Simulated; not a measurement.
# CaSi2Sb2: a trial structure relaxed

The task: take a trial cell of CaSi2Sb2 to zero force and stress.

Program: an electronic-structure code. Level of theory: DFT PBE, scalar-relativistic, plane waves, PAW. These are calculated values, not measurements.

## Step 1: The structure to begin with

Symmetry: Fmm2, No. 42, orthorhombic system. Conventional cell: a = 6.410 Å, b = 6.571 Å, c = 10.755 Å, α = 90.00°, β = 90.00°, γ = 90.00°. Around Ca (site symmetry mm2) lie 9 Si at 3.39 to 3.69 Å and 8 Sb at 3.48 to 3.59 Å. Around Si (site symmetry mm2) lie 4 Sb at 2.48 Å. Si (site symmetry mm2) is surrounded by 1 Si at 2.79 Å and 4 Sb at 2.83 Å and 4 Ca at 3.39 to 3.47 Å. Sb (site symmetry 2) is surrounded by 4 Si at 2.48 to 2.83 Å.

As a file:

```
CELL_PARAMETERS angstrom
0.00000 3.28547 5.37754
3.20514 0.00000 5.37754
3.20514 3.28547 0.00000
ATOMIC_POSITIONS crystal
Ca 0.00817 0.00817 0.99183
Si 0.35128 0.35128 0.64872
Si 0.61066 0.61066 0.38934
Sb 0.26494 0.26494 0.23506
Sb 0.76494 0.76494 0.73506
```

The cell is invented: TmSi2Pd2 type (I4/mmm) distorted into a subgroup (Fmm2, No. 42). Its size is a rough estimate.

## Step 2: Probe: one point on a coarse mesh

The input, input.yaml:

```yaml
crystal:
  lattice:
    - [0.0, 3.28546678, 5.37754091]
    - [3.2051357, 0.0, 5.37754091]
    - [3.2051357, 3.28546678, 0.0]
  atoms:
    - { symbol: Ca, position: [0.00816994, 0.00816994, 0.99183006] }
    - { symbol: Si, position: [0.3512844, 0.3512844, 0.6487156] }
    - { symbol: Si, position: [0.6106589, 0.6106589, 0.3893411] }
    - { symbol: Sb, position: [0.26494338, 0.26494338, 0.23505662] }
    - { symbol: Sb, position: [0.76494338, 0.76494338, 0.73505662] }
basis:
  ecutwfc: 420
kpoints:
  mp_grid: { grid: [4, 4, 4] }
hamiltonian:
  xc: pbe
scf:
  occupations: { method: gaussian, width: 0.1 }
  lower_state_search: "off"
output:
  forces: true
  stress: true
  eigenvalues: true
```

On the command line:

```bash
$ dft run input.yaml --threads 1 --pin off --max-ram 2560MiB --backend cpu --events-out ev --progress --plain --runs-dir out
```

The log of the run (excerpt; [...] marks lines left out):

```text
Warning: RAYON_NUM_THREADS=1 ignored (pool sized by the plan → 1); use --threads N
[...]
Pseudopotentials: kind: paw
Pseudopotential: Ca, paw, valence charge 10, recommended cutoff 420 eV (normal), Ca.paw
Pseudopotential: Si, paw, valence charge 4, recommended cutoff 420 eV (normal), Si.paw
Pseudopotential: Sb, paw, valence charge 15, recommended cutoff 420 eV (normal), Sb.paw
Functional definition: PBE
[...]
Crystal: 5 atoms, lattice volume = 113.255 Å³
Basis set: ecut = 420 eV, 2217 PW (Γ), exchange–correlation on 90×90×64 points (8 copies of the dense FFT grid, shifted against one another)
Bands: 29, of which v1, the nominal top of the filled ones, is band 24 counted from 1 (23 counted from 0)
Symmetry: 4 space group operations
Space group: Fmm2 (ITA 42), of the structure as read, at distance tolerance 4.8e-5 Å
k-points: 18 of 64 (time reversal used)
[...]
SCF iter   1: F=—  HF=-16055.592534 eV  |F-HF|=—  |Δ(HF+E_count)|=         —  Δρ=5.51e-3  dr2=1.14e-1  ethr=1.77e-3  ⟨swp⟩=8.3  Hψ=2697  notcnv=0
[...]
SCF iter   7: F=-16055.564496 eV  HF=-16055.564496 eV  |F-HF|=1.17e-8  |Δ(HF+E_count)|=   6.76e-8  Δρ=4.62e-6  dr2=3.88e-8  ethr=2.08e-10  ⟨swp⟩=8.7  Hψ=2544  notcnv=0
[...]
SCF converged after 7 iterations
Free energy (F): -16055.564496 eV
[...]
E sigma→0 (E₀):  -16055.559424 eV
Entropy (-TS):   -0.010145 eV (-2.029 meV/atom)
Fermi energy:    10.577945 eV
[...]
--- Forces (eV/Å), atoms counted from 1 ---
  atom   1  Ca     0.00000000     0.00000000     0.32402497
  atom   2  Si     0.00000000     0.00000000     2.49737204
  atom   3  Si     0.00000000     0.00000000    -0.87728234
  atom   4  Sb     0.00000000     0.00000000    -0.97197883
  atom   5  Sb    -0.00000000     0.00000000    -0.97197883
[...]
--- Stress (GPa, compression-positive) ---
       17.527201       0.000000       0.000000
        0.000000      18.635901       0.000000
        0.000000       0.000000       0.776730
  P = ⅓ Tr σ = 12.3133 GPa (123.133 kbar)
--- Band table (eV; the first three rows and the last of 18) ---
[...]
```

It took 4 s on 1 thread of Intel Xeon 6975P-C (Granite Rapids), shared host; peak memory 0.39 GiB.

The probe gives pressure 12.3 GPa, largest force 2.50 eV/Å, gap on this mesh none (metal). A cheap, loose relaxation comes first.

## Step 3: A loose first relaxation

Edit input.yaml of step 2 so:

```diff
@@ -24 +24,6 @@
   eigenvalues: true
+relax:
+  adjacent_minimum: "off"
+  f_tol: 0.04
+  max_steps: 70
+  cell: { stress_tol: 0.4 }
```

On the command line:

```bash
$ dft run input.yaml --threads 1 --pin off --max-ram 2560MiB --backend cpu --events-out ev --progress --plain --runs-dir out
```

The log of the run:

```text
Warning: RAYON_NUM_THREADS=1 ignored (pool sized by the plan → 1); use --threads N
Engine: dft, x86_64-unknown-linux-gnu
Pseudopotentials: kind: paw
Pseudopotential: Ca, paw, valence charge 10, recommended cutoff 420 eV (normal), Ca.paw
Pseudopotential: Si, paw, valence charge 4, recommended cutoff 420 eV (normal), Si.paw
Pseudopotential: Sb, paw, valence charge 15, recommended cutoff 420 eV (normal), Sb.paw
Functional definition: PBE
  parameter kappa = 0.804
  parameter beta = 0.06672455060314922
  exchange = pbe_x(kappa = kappa, mu = beta*pi^2/3)
  correlation = pbe_c(beta = beta)
Crystal: 5 atoms, lattice volume = 113.255 Å³
Basis set: ecut = 420 eV, 2217 PW (Γ), exchange–correlation on 90×90×64 points (8 copies of the dense FFT grid, shifted against one another)
Bands: 29, of which v1, the nominal top of the filled ones, is band 24 counted from 1 (23 counted from 0)
Symmetry: 4 space group operations
Space group: Fmm2 (ITA 42), of the structure as read, at distance tolerance 4.8e-5 Å
k-points: 18 of 64 (time reversal used)
Non-local potential: Ca, projectors of the file, l = 0: 3, l = 1: 2, l = 2: 2
Non-local potential: Si, projectors of the file, l = 0: 2, l = 1: 2, l = 2: 2
Non-local potential: Sb, projectors of the file, l = 0: 2, l = 1: 2, l = 2: 2, l = 3: 2
PAW form: soft (Blöchl's): semilocal exchange-correlation on the pseudo side does not see the compensation charge
PAW one-centre angular grid: Ca, 110 points (default); XC on 64 Gauss nodes
PAW one-centre angular grid: Si, 110 points (default); XC on 64 Gauss nodes
PAW one-centre angular grid: Sb, 590 points (default); XC on 64 Gauss nodes
Initial density: superposition of atomic densities (neutral atoms: chi_scale 0, normalization atom), corrected by the library's trained network
Initial wavefunctions: pseudopotential atomic-orbital guess
Functional: x = pbe(κ = 0.804, μ = 0.2195149727645171), c = pbe(β = 0.06672455060314922)
SCF iter   1: F=—  HF=-16055.592535 eV  |F-HF|=—  |Δ(HF+E_count)|=         —  Δρ=5.51e-3  dr2=1.14e-1  ethr=1.77e-3  ⟨swp⟩=8.3  Hψ=2697  notcnv=0
preconditioner: auto → Resta (q_TF=auto, 2.365 Å⁻¹)  ε∞=5.7  [insulator: Δε(μ)=0.118 eV  Ē_g=7.163 eV  σ=0.100 eV  W_gap=0.59  n_scr=32 (ndim 8)  ℏωp=15.6 eV  f_vac=0.000  D(μ)=1.52/eV (n_scr^D=10)  ε∞_Penn≈5.7]
SCF iter   2: F=—  HF=-16055.568358 eV  |F-HF|=—  |Δ(HF+E_count)|=   2.42e-2  Δρ=2.47e-3  dr2=1.62e-2  ethr=2.38e-4  ⟨swp⟩=1.4  Hψ=677  notcnv=0
preconditioner: auto → Kerker (q_TF=auto, 2.365 Å⁻¹)  [metal: Δε(μ)=0.045 eV  Ē_g=7.135 eV  σ=0.100 eV  W_gap=0.24  n_scr=32 (ndim 8)  ℏωp=15.6 eV  f_vac=0.000  D(μ)=1.90/eV (n_scr^D=10)]
SCF iter   3: F=—  HF=-16055.564727 eV  |F-HF|=—  |Δ(HF+E_count)|=   3.63e-3  Δρ=7.58e-4  dr2=1.18e-3  ethr=3.39e-5  ⟨swp⟩=2.0  Hψ=690  notcnv=0
SCF iter   4: F=—  HF=-16055.564529 eV  |F-HF|=—  |Δ(HF+E_count)|=   1.98e-4  Δρ=2.09e-4  dr2=1.19e-4  ethr=2.45e-6  ⟨swp⟩=2.0  Hψ=634  notcnv=0
SCF iter   5: F=—  HF=-16055.564503 eV  |F-HF|=—  |Δ(HF+E_count)|=   2.62e-5  Δρ=6.21e-5  dr2=8.73e-6  ethr=2.47e-7  ⟨swp⟩=2.0  Hψ=694  notcnv=0
SCF iter   6: F=—  HF=-16055.564496 eV  |F-HF|=—  |Δ(HF+E_count)|=   7.23e-6  Δρ=1.99e-5  dr2=7.68e-7  ethr=1.82e-8  ⟨swp⟩=2.0  Hψ=706  notcnv=0
SCF iter   7: F=-16055.564496 eV  HF=-16055.564496 eV  |F-HF|=1.17e-8  |Δ(HF+E_count)|=   6.76e-8  Δρ=4.63e-6  dr2=3.88e-8  ethr=2.08e-10  ⟨swp⟩=8.7  Hψ=2544  notcnv=0
SCF 1 converged in 7 iterations: F = -16055.564496 eV  dr2 = 3.88e-8
relax step   1: F+E_penalty+E_count = -16055.56449599 eV  Δ(F+E_penalty+E_count) = +0.000e0 eV  max|allowed force component| = 2.497e0 eV/Å  Δτ_max = 0.0000 Å  P = +12.313 GPa  Ω = 113.255 Å³  (7 SCF iters, dr2 threshold 1.00e-7 eV, accepted)
Crystal: 5 atoms, lattice volume = 123.248 Å³
Basis set: ecut = 420 eV, 2429 PW (Γ), exchange–correlation on 90×90×64 points (8 copies of the dense FFT grid, shifted against one another)
Initial density: handed on by an earlier stage of this run
Initial wavefunctions: those handed on with the density
iter 1 solved again at ethr=1.94e-4 eV; its pass at ethr=3.10e-3 eV (dr2=9.32e-2 eV) is discarded
SCF iter   1: F=—  HF=-16056.641432 eV  |F-HF|=—  |Δ(HF+E_count)|=         —  Δρ=5.94e-3  dr2=9.37e-2  ethr=1.94e-4  ⟨swp⟩=1.0  Hψ=3552  notcnv=0
preconditioner: auto → Kerker (q_TF=auto, 2.331 Å⁻¹)  [metal: Δε(μ)=0.036 eV  Ē_g=6.779 eV  σ=0.100 eV  W_gap=0.20  n_scr=30 (ndim 8)  ℏωp=15.0 eV  f_vac=0.000  D(μ)=2.17/eV (n_scr^D=10)]
SCF iter   2: F=—  HF=-16056.624312 eV  |F-HF|=—  |Δ(HF+E_count)|=   1.71e-2  Δρ=3.57e-3  dr2=3.26e-2  ethr=1.94e-4  ⟨swp⟩=1.5  Hψ=540  notcnv=0
SCF iter   3: F=—  HF=-16056.616171 eV  |F-HF|=—  |Δ(HF+E_count)|=   8.14e-3  Δρ=5.96e-4  dr2=7.84e-4  ethr=6.79e-5  ⟨swp⟩=2.0  Hψ=705  notcnv=0
SCF iter   4: F=—  HF=-16056.616142 eV  |F-HF|=—  |Δ(HF+E_count)|=   2.89e-5  Δρ=2.00e-4  dr2=8.57e-5  ethr=1.63e-6  ⟨swp⟩=2.0  Hψ=683  notcnv=0
SCF iter   5: F=—  HF=-16056.616137 eV  |F-HF|=—  |Δ(HF+E_count)|=   5.63e-6  Δρ=5.56e-5  dr2=6.94e-6  ethr=1.79e-7  ⟨swp⟩=2.8  Hψ=997  notcnv=0
SCF iter   6: F=-16056.616136 eV  HF=-16056.616136 eV  |F-HF|=2.10e-8  |Δ(HF+E_count)|=   3.90e-7  Δρ=1.55e-5  dr2=4.32e-7  ethr=1.04e-9  ⟨swp⟩=6.3  Hψ=2801  notcnv=0
SCF 2 converged in 6 iterations: F = -16056.616136 eV  dr2 = 4.32e-7
relax step   2: F+E_penalty+E_count = -16056.61613622 eV  Δ(F+E_penalty+E_count) = -1.052e0 eV  max|allowed force component| = 7.724e-1 eV/Å  Δτ_max = 0.1002 Å  P = +3.551 GPa  Ω = 123.248 Å³  energy of the carried Pulay correction = -1.899e-3 eV  (6 SCF iters, dr2 threshold 5.00e-7 eV, accepted)
Crystal: 5 atoms, lattice volume = 126.399 Å³
Basis set: ecut = 420 eV, 2485 PW (Γ), exchange–correlation on 90×90×64 points (8 copies of the dense FFT grid, shifted against one another)
iter 1 solved again at ethr=2.16e-4 eV; its pass at ethr=3.10e-3 eV (dr2=1.04e-1 eV) is discarded
SCF iter   1: F=—  HF=-16057.075312 eV  |F-HF|=—  |Δ(HF+E_count)|=         —  Δρ=5.55e-3  dr2=1.04e-1  ethr=2.16e-4  ⟨swp⟩=1.0  Hψ=3551  notcnv=0
preconditioner: auto → Resta (q_TF=auto, 2.322 Å⁻¹)  ε∞=5.9  [insulator: Δε(μ)=0.149 eV  Ē_g=6.641 eV  σ=0.100 eV  W_gap=0.58  n_scr=30 (ndim 8)  ℏωp=14.8 eV  f_vac=0.000  D(μ)=1.51/eV (n_scr^D=10)  ε∞_Penn≈5.9]
SCF iter   2: F=—  HF=-16057.053882 eV  |F-HF|=—  |Δ(HF+E_count)|=   2.14e-2  Δρ=2.77e-3  dr2=2.05e-2  ethr=2.16e-4  ⟨swp⟩=1.8  Hψ=583  notcnv=0
preconditioner: auto → Kerker (q_TF=auto, 2.322 Å⁻¹)  [metal: Δε(μ)=0.109 eV  Ē_g=6.619 eV  σ=0.100 eV  W_gap=0.46  n_scr=30 (ndim 8)  ℏωp=14.8 eV  f_vac=0.000  D(μ)=1.74/eV (n_scr^D=10)]
SCF iter   3: F=—  HF=-16057.049369 eV  |F-HF|=—  |Δ(HF+E_count)|=   4.51e-3  Δρ=7.39e-4  dr2=1.13e-3  ethr=4.26e-5  ⟨swp⟩=2.0  Hψ=661  notcnv=0
SCF iter   4: F=—  HF=-16057.049236 eV  |F-HF|=—  |Δ(HF+E_count)|=   1.33e-4  Δρ=1.71e-4  dr2=7.38e-5  ethr=2.34e-6  ⟨swp⟩=2.0  Hψ=677  notcnv=0
SCF iter   5: F=—  HF=-16057.049231 eV  |F-HF|=—  |Δ(HF+E_count)|=   5.29e-6  Δρ=7.00e-5  dr2=1.05e-5  ethr=1.54e-7  ⟨swp⟩=3.0  Hψ=1012  notcnv=0
SCF iter   6: F=—  HF=-16057.049232 eV  |F-HF|=—  |Δ(HF+E_count)|=   1.63e-6  Δρ=1.69e-5  dr2=7.17e-7  ethr=2.20e-8  ⟨swp⟩=2.0  Hψ=663  notcnv=0
SCF iter   7: F=-16057.049232 eV  HF=-16057.049232 eV  |F-HF|=6.80e-9  |Δ(HF+E_count)|=   7.22e-9  Δρ=5.00e-6  dr2=5.25e-8  ethr=1.04e-9  ⟨swp⟩=7.9  Hψ=2456  notcnv=0
SCF 3 converged in 7 iterations: F = -16057.049232 eV  dr2 = 5.25e-8
relax step   3: F+E_penalty+E_count = -16057.04923244 eV  Δ(F+E_penalty+E_count) = -4.331e-1 eV  max|allowed force component| = 5.045e-1 eV/Å  Δτ_max = 0.0246 Å  P = +1.211 GPa  Ω = 126.399 Å³  energy of the carried Pulay correction = -2.465e-3 eV  (7 SCF iters, dr2 threshold 5.00e-7 eV, accepted)
[... from here on, the SCF cycles and remarks between the steps are left out ...]
relax step   4: F+E_penalty+E_count = -16057.40471940 eV  Δ(F+E_penalty+E_count) = -3.555e-1 eV  max|allowed force component| = 5.856e-1 eV/Å  Δτ_max = 0.1042 Å  P = -0.102 GPa  Ω = 127.773 Å³  energy of the carried Pulay correction = -2.707e-3 eV  (6 SCF iters, dr2 threshold 5.00e-7 eV, accepted)
relax step   5: F+E_penalty+E_count = -16057.59157819 eV  Δ(F+E_penalty+E_count) = -1.869e-1 eV  max|allowed force component| = 3.630e-1 eV/Å  Δτ_max = 0.1516 Å  P = -0.438 GPa  Ω = 126.516 Å³  energy of the carried Pulay correction = -2.486e-3 eV  (6 SCF iters, dr2 threshold 5.00e-7 eV, accepted)
relax step   6: F+E_penalty+E_count = -16057.63030193 eV  Δ(F+E_penalty+E_count) = -3.872e-2 eV  max|allowed force component| = 2.462e-1 eV/Å  Δτ_max = 0.1096 Å  P = +1.382 GPa  Ω = 121.816 Å³  energy of the carried Pulay correction = -1.637e-3 eV  (6 SCF iters, dr2 threshold 5.00e-7 eV, accepted)
relax step   7: F+E_penalty+E_count = -16057.68058094 eV  Δ(F+E_penalty+E_count) = -5.028e-2 eV  max|allowed force component| = 2.299e-1 eV/Å  Δτ_max = 0.0755 Å  P = +0.174 GPa  Ω = 122.623 Å³  energy of the carried Pulay correction = -1.785e-3 eV  (6 SCF iters, dr2 threshold 5.00e-7 eV, accepted)
relax step   8: F+E_penalty+E_count = -16057.56835842 eV  Δ(F+E_penalty+E_count) = +1.122e-1 eV  max|allowed force component| = 5.321e-1 eV/Å  Δτ_max = 0.0593 Å  P = -0.141 GPa  Ω = 121.335 Å³  energy of the carried Pulay correction = -1.548e-3 eV  (7 SCF iters, dr2 threshold 5.00e-7 eV, rejected (line search))
relax step   9: F+E_penalty+E_count = -16057.69520199 eV  Δ(F+E_penalty+E_count) = -1.462e-2 eV  max|allowed force component| = 9.273e-2 eV/Å  Δτ_max = 0.0443 Å  P = -0.509 GPa  Ω = 123.460 Å³  energy of the carried Pulay correction = -1.938e-3 eV  (9 SCF iters, accepted)
relax step  10: F+E_penalty+E_count = -16057.69940127 eV  Δ(F+E_penalty+E_count) = -4.199e-3 eV  max|allowed force component| = 6.863e-2 eV/Å  Δτ_max = 0.0272 Å  P = +0.109 GPa  Ω = 121.737 Å³  energy of the carried Pulay correction = -1.622e-3 eV  (6 SCF iters, dr2 threshold 5.00e-7 eV, accepted)
relax step  11: F+E_penalty+E_count = -16057.70048982 eV  Δ(F+E_penalty+E_count) = -1.089e-3 eV  max|allowed force component| = 2.130e-2 eV/Å  Δτ_max = 0.0073 Å  P = -0.023 GPa  Ω = 122.134 Å³  energy of the carried Pulay correction = -1.695e-3 eV  (5 SCF iters, dr2 threshold 2.94e-7 eV, accepted)
relax step  12: F+E_penalty+E_count = -16057.74070573 eV  Δ(F+E_penalty+E_count) = -4.022e-2 eV  max|allowed force component| = 2.180e-2 eV/Å  Δτ_max = 0.0000 Å  P = +0.545 GPa  Ω = 122.134 Å³  stress off target by 8.42e-1 GPa  SCF on the basis re-selected at this cell (its energy is not comparable with the rows above)  (5 SCF iters)
relax step  13: F+E_penalty+E_count = -16057.74399530 eV  Δ(F+E_penalty+E_count) = -3.290e-3 eV  max|allowed force component| = 2.036e-2 eV/Å  Δτ_max = 0.0001 Å  P = +0.119 GPa  Ω = 123.069 Å³  energy of the carried Pulay correction = -1.565e-4 eV  (4 SCF iters, dr2 threshold 5.00e-7 eV, accepted)
Basis set: ecut = 420 eV, 2383 PW (Γ), exchange–correlation on 80×80×80 points (8 copies of the dense FFT grid, shifted against one another)
iter 1 solved again at ethr=2.14e-7 eV; its pass at ethr=3.10e-3 eV (dr2=1.03e-4 eV) is discarded
SCF iter   1: F=—  HF=-16057.744146 eV  |F-HF|=—  |Δ(HF+E_count)|=         —  Δρ=1.77e-5  dr2=4.01e-7  ethr=2.14e-7  ⟨swp⟩=3.6  Hψ=4034  notcnv=0
preconditioner: auto → Kerker (q_TF=auto, 2.332 Å⁻¹)  [metal: Δε(μ)=0.046 eV  Ē_g=6.683 eV  σ=0.100 eV  W_gap=0.24  n_scr=22 (ndim 8)  ℏωp=15.0 eV  f_vac=0.000  D(μ)=4.85/eV (n_scr^D=34)]
SCF iter   2: F=—  HF=-16057.744139 eV  |F-HF|=—  |Δ(HF+E_count)|=   7.07e-6  Δρ=1.16e-5  dr2=1.87e-7  ethr=8.35e-10  ⟨swp⟩=2.1  Hψ=942  notcnv=0
SCF iter   3: F=—  HF=-16057.744139 eV  |F-HF|=—  |Δ(HF+E_count)|=   9.86e-8  Δρ=2.48e-6  dr2=1.37e-8  ethr=3.90e-10  ⟨swp⟩=2.1  Hψ=633  notcnv=0
SCF iter   4: F=-16057.744139 eV  HF=-16057.744139 eV  |F-HF|=5.42e-10  |Δ(HF+E_count)|=   2.56e-9  Δρ=9.32e-7  dr2=1.70e-9  ethr=6.67e-12  ⟨swp⟩=7.0  Hψ=2219  notcnv=0
SCF 14 converged in 4 iterations: F = -16057.744139 eV  dr2 = 1.70e-9
relax step  14: F+E_penalty+E_count = -16057.74413884 eV  Δ(F+E_penalty+E_count) = -1.435e-4 eV  max|allowed force component| = 2.044e-2 eV/Å  Δτ_max = 0.0000 Å  P = +0.118 GPa  Ω = 123.069 Å³  stress off target by 1.91e-1 GPa  SCF on the basis re-selected at this cell (its energy is not comparable with the rows above)  (4 SCF iters)
basis re-selected at this cell: Δ(F+E_penalty+E_count) = -1.435e-4 eV, ΔP = -0.002 GPa vs the last step (what re-selecting the basis moved, of the pressure what is left beyond the Pulay correction that the steps carried, after the strain that the cell walked since its last selection, with what the two solves' SCF thresholds leave and, on support functions, any second-order correction that the steps lacked; it is no measure of the basis error at this ecutwfc). The dense FFT grid was sized anew with the basis: this SCF ran on 40×40×40 points, the steps before it on 40×40×36, so part of this shift can come from that change (see relax.cell in the input reference). This SCF's stress stands 1.91e-1 GPa from its target on what of the cell is left free (relax.cell.stress_tol is 4.00e-1 GPa) and its largest allowed force component is 2.04e-2 eV/Å (relax.f_tol is 4.00e-2 eV/Å): within both
SCF converged after 4 iterations
Free energy (F): -16057.744139 eV
Harris-Foulkes:  -16057.744139 eV  (|F-HF|=5.42e-10)
Internal energy: -16057.719905 eV  (E = F + TS)
E sigma→0 (E₀):  -16057.732022 eV
Entropy (-TS):   -0.024234 eV (-4.847 meV/atom)
Fermi energy:    9.361499 eV
--- Per-component energies (eV) ---
  E_band       = -456.074256
  E_kinetic    = 771.358077
  E_local      = -4194.244933  (includes V_loc(G=0)·N_el)
  E_nonlocal   = 840.116892
  E_hartree    = 1821.793641
  E_xc         = -524.760277
  E_vxc        = -457.575884  (∫ρ·V_xc dr)
  E_paw        = -11034.606232  (= ΣΔE_a)
  E_vpaw       = -1059.315000  (= ΣTr[D̂ρ^β])
  E_aug_tail   = 0.000005  (compensation charges beyond the density's cutoff)
  E_ewald      = -3737.377077
  E_smearing   = -0.024234  (= −TS)
  E_closure    = 0.000000  (closes the sum)
  Σ components = -16057.744139   (vs F -16057.744139, Δ=0.00e0)
--- Forces (eV/Å), atoms counted from 1 ---
  atom   1  Ca     0.00000000     0.00000000    -0.00003563
  atom   2  Si     0.00000000     0.00000000    -0.02009742
  atom   3  Si     0.00000000     0.00000000     0.02044019
  atom   4  Sb     0.00000000     0.00000000    -0.00015362
  atom   5  Sb     0.00000000     0.00000000    -0.00015362
  max |Σ_I F_I| component: 1.05e-7 eV/Å
--- Stress (GPa, compression-positive) ---
        0.190678       0.000000       0.000000
        0.000000       0.095536       0.000000
        0.000000       0.000000       0.066785
  P = ⅓ Tr σ = 0.1177 GPa (1.177 kbar)
--- Band table (eV; the first three rows and the last of 18) ---
  k-point 0: bands = ["-32.4312", "-19.7844", "-19.7805", "-19.7693", "-19.7500", "-19.6992", "-19.6983", "-19.6927", "-19.6908", "-19.6711", "-19.6538", "-13.4671", "-13.4669", "-13.4380", "-2.8906", "0.9813", "3.0347", "3.1068", "4.4050", "4.4327", "6.4611", "6.6013", "6.8373", "7.5411", "7.8815", "10.0702", "10.1214", "10.5832", "12.1190"]
  k-point 1: bands = ["-32.4312", "-19.7819", "-19.7761", "-19.7713", "-19.7545", "-19.6982", "-19.6971", "-19.6937", "-19.6919", "-19.6685", "-19.6563", "-13.4697", "-13.4674", "-13.4398", "-2.4947", "0.1897", "1.9053", "3.3447", "4.5921", "5.5247", "6.1176", "6.6215", "6.7599", "7.8130", "9.3583", "9.9184", "10.3101", "11.5564", "12.1006"]
  k-point 2: bands = ["-32.4311", "-19.7764", "-19.7762", "-19.7653", "-19.7653", "-19.6960", "-19.6957", "-19.6946", "-19.6943", "-19.6624", "-19.6623", "-13.4726", "-13.4678", "-13.4414", "-1.5453", "-1.1707", "1.6019", "3.2059", "4.8799", "5.6241", "5.8217", "6.1126", "7.9248", "9.2559", "10.0623", "10.1062", "10.4349", "11.8391", "12.1967"]
  k-point 17: bands = ["-32.4311", "-19.7840", "-19.7804", "-19.7692", "-19.7500", "-19.6973", "-19.6964", "-19.6941", "-19.6922", "-19.6662", "-19.6588", "-13.4691", "-13.4690", "-13.4471", "-2.0122", "0.1385", "0.5114", "3.8796", "3.9031", "5.2550", "6.8094", "7.4252", "7.6434", "7.9809", "9.7698", "11.2694", "11.3033", "11.6900", "11.9376"]
--- Relaxed structure (12 steps of the walk, 11 accepted, 2 SCFs on fresh bases) ---
  F+E_penalty+E_count = -16057.74413884 eV   max|allowed force component| = 2.044e-2 eV/Å   (the final SCF, on the basis selected at the relaxed cell)
  cell:  # Å, volume = 123.0691 Å³
    - [0.0, 3.836980874158307, 4.238324452976869]
    - [3.7838606531246937, 0.0, 4.238324452976869]
    - [3.7838606531246937, 3.836980874158307, 0.0]
  atoms:
    - { symbol: Ca, position: [2.473887821085878e-7, 2.473887818865432e-7, 0.9999997526112179] }
    - { symbol: Si, position: [0.35751338250155335, 0.35751338250155346, 0.6424866174984466] }
    - { symbol: Si, position: [0.6424801498044495, 0.6424801498044495, 0.35751985019555055] }
    - { symbol: Sb, position: [0.2500031101526076, 0.2500031101526076, 0.24999688984739238] }
    - { symbol: Sb, position: [0.7500031101526077, 0.7500031101526075, 0.7499968898473924] }
```

Wall time 58 s (1 thread of Intel Xeon 6975P-C (Granite Rapids), shared host); peak memory 0.42 GiB.

Relaxation path:

| step | energy from step 1 (eV/cell) | largest force component (eV/Å) | pressure (GPa) | volume (Å³) |
| --- | --- | --- | --- | --- |
| 1 | 0.0000 | 2.4973 | 12.31 | 113.25 |
| 2 | -1.0516 | 0.7724 | 3.55 | 123.25 |
| 3 | -1.4847 | 0.5045 | 1.21 | 126.40 |
| 4 | -1.8402 | 0.5856 | -0.10 | 127.77 |
| 5 | -2.0271 | 0.3630 | -0.44 | 126.52 |
| 6 | -2.0658 | 0.2462 | 1.38 | 121.82 |
| 7 | -2.1161 | 0.2299 | 0.17 | 122.62 |
| 8 | -2.0039 | 0.5321 | -0.14 | 121.33 |
| 9 | -2.1307 | 0.0927 | -0.51 | 123.46 |
| 10 | -2.1349 | 0.0686 | 0.11 | 121.74 |
| 11 | -2.1360 | 0.0213 | -0.02 | 122.13 |
| 12 | -2.1762 | 0.0218 | 0.55 | 122.13 |
| 13 | -2.1795 | 0.0204 | 0.12 | 123.07 |
| 14 | -2.1796 | 0.0204 | 0.12 | 123.07 |

Step 1 is the start. Steps 12, 14 each repeat the geometry before them on a plane-wave basis chosen anew, so the energy can jump there without any move. Step 8 was tried and not accepted.

Lengths and angles in the start's conventional setting:

|  | before | after | change |
| --- | --- | --- | --- |
| a (Å) | 6.410 | 7.568 | +18.1 % |
| b (Å) | 6.571 | 7.674 | +16.8 % |
| c (Å) | 10.755 | 8.477 | -21.2 % |
| volume (Å³/atom) | 22.65 | 24.61 | +8.7 % |
| shortest distance (Å) | 2.476 | 2.416 | -2.4 % |
| space group (0.01 Å) | Fmm2 | Fmmm | changed |

(Part 1 of 2 ends here.)
